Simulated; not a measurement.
# InW2: one candidate structure

Aim: relax InW2 from this start, Cu2Sb type (P4/nmm, No. 129), and see where it ends.

Computed with an electronic-structure code (DFT PBE, scalar-relativistic, plane waves, PAW, unless a step's input says otherwise).

## (1) Starting point

It takes space group P4/nmm (No. 129, tetragonal). Conventional cell: a = 4.086 Å, b = 4.086 Å, c = 6.234 Å, α = 90.00°, β = 90.00°, γ = 90.00°. Around In (site symmetry 4mm) lie 9 W at 2.68 to 2.90 Å. Around W (site symmetry -4m2) lie 8 W at 2.65 to 2.89 Å and 4 In at 2.77 Å. W (site symmetry 4mm) has 4 W at 2.65 Å and 5 In at 2.68 to 2.90 Å as nearest neighbours.

As a file:

```
CELL_PARAMETERS angstrom
4.08576 0.00000 0.00000
0.00000 4.08576 0.00000
0.00000 0.00000 6.23405
ATOMIC_POSITIONS crystal
In 0.00000 0.50000 0.70000
In 0.50000 0.00000 0.30000
W 0.00000 0.00000 0.00000
W 0.50000 0.50000 0.00000
W 0.00000 0.50000 0.27000
W 0.50000 0.00000 0.73000
```

## (2) Probe: one point at the start

Contents of input.yaml:

```yaml
crystal:
  lattice:
    - [4.0857555004, 0.0, 0.0]
    - [0.0, 4.0857555004, 0.0]
    - [0.0, 0.0, 6.2340522928]
  atoms:
    - { symbol: In, position: [0.0, 0.5, 0.7] }
    - { symbol: In, position: [0.5, 0.0, 0.3] }
    - { symbol: W, position: [0.0, 0.0, 0.0] }
    - { symbol: W, position: [0.5, 0.5, 0.0] }
    - { symbol: W, position: [0.0, 0.5, 0.27] }
    - { symbol: W, position: [0.5, 0.0, 0.73] }
basis:
  ecutwfc: 420
kpoints:
  mp_grid: { grid: [4, 4, 4] }
hamiltonian:
  xc: pbe
scf:
  occupations: { method: gaussian, width: 0.1 }
  lower_state_search: "off"
output:
  forces: true
  stress: true
  eigenvalues: true
```

Command:

```
> dft run input.yaml --threads 1 --pin off --max-ram 2560MiB --backend cpu --events-out ev --progress --plain --runs-dir out
```

The log of the run, cut to the lines that bear on the results:

```text
[...]
SCF converged after 7 iterations
Free energy (F): -52730.228014 eV
[...]
E sigma→0 (E₀):  -52730.221216 eV
Entropy (-TS):   -0.013597 eV (-2.266 meV/atom)
Fermi energy:    18.976213 eV
[...]
--- Forces (eV/Å), atoms counted from 1 ---
  atom   1  In     0.00000000     0.00000000    -1.56910716
  atom   2  In     0.00000000     0.00000000     1.56910716
  atom   3  W      0.00000000     0.00000000     0.00000000
  atom   4  W      0.00000000     0.00000000    -0.00000000
  atom   5  W      0.00000000     0.00000000    -0.91455632
  atom   6  W      0.00000000     0.00000000     0.91455632
[...]
--- Stress (GPa, compression-positive) ---
       21.728245       0.000000       0.000000
        0.000000      21.728245       0.000000
        0.000000       0.000000      29.526472
  P = ⅓ Tr σ = 24.3277 GPa (243.277 kbar)
--- Band table (eV; the first three rows and the last of 18) ---
[...]
```

It took 4 s on 1 thread of AMD EPYC 7B13 (Zen 3), shared host; peak memory 0.45 GiB.

The probe gives pressure 24.3 GPa, largest force 1.57 eV/Å, gap on this mesh none (metal). With stress or forces this large, a rough relaxation on a coarse mesh goes ahead of the careful one.

(Continued in part 2 of 3.)
